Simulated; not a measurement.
Debugging a single point in a Gaussian basis of CH5AlOSi, SMILES [CH2]1O[SiH2][AlH]1 (unnamed code through its Python package).

The script, `run_energy.py`:
```python
import dft as az
from ase import Atoms
import numpy as np

atoms = Atoms(["C", "O", "Si", "Al", "H", "H", "H", "H", "H"], positions=[
    (-0.1922, 0.9138, -0.7059),
    (0.6955, 0.0168, -1.1969),
    (0.6833, -1.1301, 0.0722),
    (-0.7444, 0.2417, 1.0573),
    (-1.0988, 1.0187, -1.4339),
    (0.2396, 1.9686, -0.6028),
    (2.0429, -1.1622, 0.7761),
    (0.2203, -2.4156, -0.3494),
    (-1.7578, 0.502, 2.3662),
])
geometry = az.Crystal.molecule_from_ase(atoms)

model = (
    geometry.calculation()
    .basis(gaussian="cc-pVDZ")
    .functional("r2scan")
    .occupations("fermi_dirac", width=0.1)
    .forces()
)
print(model.to_yaml())
summary = model.session().plan(threads=1).execute().report

for key in ("converged", "free_energy_ev", "reference_energy_ev", "n_frozen", "n_occupied", "n_virtual"):
    print(f"{key:22s} {summary[key]}")

field = summary["mean_field"]
print("<S^2> =", round(abs(field["state"]["spin_squared"]), 4), " all-electron relativity setting:", field["relativity"])
print("passes:", field["passes"])
if "symmetry" in field:
    print("occupied orbitals by irrep:", field["symmetry"]["occupied"])

symbols = [site.symbol for site in geometry.cartesian_sites]
print("forces (eV/A)")
for symbol, f in zip(symbols, summary["forces_ev_ang"]):
    print(f"  {symbol:2s} {f[0]:9.4f} {f[1]:9.4f} {f[2]:9.4f}")

charges = summary["charge_distribution"]
print("dipole moment", round(4.803205 * float(np.linalg.norm(charges["dipole_moment_e_ang"])), 3), "D")
print("Mulliken:", [(s, round(q, 3)) for s, q in zip(symbols, charges["mulliken_charges_e"])])
```

```console
$ python run_energy.py
crystal:
  periodic: [false, false, false]
  atoms:
    - { symbol: C, position_ang: [-0.1922, 0.9138, -0.7059] }
    - { symbol: O, position_ang: [0.6955, 0.0168, -1.1969] }
    - { symbol: Si, position_ang: [0.6833, -1.1301, 0.0722] }
    - { symbol: Al, position_ang: [-0.7444, 0.2417, 1.0573] }
    - { symbol: H, position_ang: [-1.0988, 1.0187, -1.4339] }
    - { symbol: H, position_ang: [0.2396, 1.9686, -0.6028] }
    - { symbol: H, position_ang: [2.0429, -1.1622, 0.7761] }
    - { symbol: H, position_ang: [0.2203, -2.4156, -0.3494] }
    - { symbol: H, position_ang: [-1.7578, 0.502, 2.3662] }
basis:
  gaussian:
    orbitals: cc-pVDZ
hamiltonian:
  xc: r2scan
scf:
  occupations:
    method: fermi_dirac
    width: 0.1
output:
  forces: true

Traceback (most recent call last):
  File "run_energy.py", line 26, in <module>
    summary = model.session().plan(threads=1).execute().report
              ~~~~~~~~~~~~~^^
  ...
dft.RefusalError: invalid value for `basis.gaussian`: such a run doesn't read scf.occupations; remove what it names
$ echo $?
1
```
(Library frames cut from the traceback.)

What is wrong, and how is it mended?

The fault: in this program a Gaussian-basis run takes no smearing. Mended:

```diff
--- before
+++ after
@@ -21,3 +21,2 @@
     .functional("r2scan")
-    .occupations("fermi_dirac", width=0.1)
     .forces()
```

After the fix:

`python run_energy.py` gives:
```text
crystal:
  periodic: [false, false, false]
  atoms:
    - { symbol: C, position_ang: [-0.1922, 0.9138, -0.7059] }
    - { symbol: O, position_ang: [0.6955, 0.0168, -1.1969] }
    - { symbol: Si, position_ang: [0.6833, -1.1301, 0.0722] }
    - { symbol: Al, position_ang: [-0.7444, 0.2417, 1.0573] }
    - { symbol: H, position_ang: [-1.0988, 1.0187, -1.4339] }
    - { symbol: H, position_ang: [0.2396, 1.9686, -0.6028] }
    - { symbol: H, position_ang: [2.0429, -1.1622, 0.7761] }
    - { symbol: H, position_ang: [0.2203, -2.4156, -0.3494] }
    - { symbol: H, position_ang: [-1.7578, 0.502, 2.3662] }
basis:
  gaussian:
    orbitals: cc-pVDZ
hamiltonian:
  xc: r2scan
output:
  forces: true

converged              True
free_energy_ev         -17634.9985608216
reference_energy_ev    -17634.9985608216
n_frozen               0
n_occupied             [23, 23]
n_virtual              [66, 66]
<S^2> = 0.0  all-electron relativity setting: none
passes: {'evaluations': 16, 'products': 12}
occupied orbitals by irrep: [{'A': 23}, {'A': 23}]
forces (eV/A)
  C    -3.2911    4.5450   -0.7184
  O     1.8671   -2.1090   -0.5572
  Si    2.6565   -1.3565    0.5636
  Al   -2.3502    1.0569    2.2479
  H     1.0093    0.1936    0.8160
  H    -0.2477   -0.6732   -0.4629
  H    -0.1251   -0.3049   -0.4861
  H    -0.0426   -1.4256   -0.6438
  H     0.5237    0.0737   -0.7591
dipole moment 1.614 D
Mulliken: [('C', -0.025), ('O', -0.386), ('Si', 0.321), ('Al', 0.267), ('H', 0.044), ('H', 0.042), ('H', -0.079), ('H', -0.075), ('H', -0.108)]
```

Notes:
- Total energies depend on the basis set; only differences at equal settings carry meaning.
- The geometry is a force-field or estimated start, not a minimum of this method, and the basis set is short of its limit.
- Timing: 11 s on 1 thread of Arm Neoverse N1, with other jobs on the host, peak memory 0.22 GiB.

(Lines on the test bed's own set-up are left out of the output.)
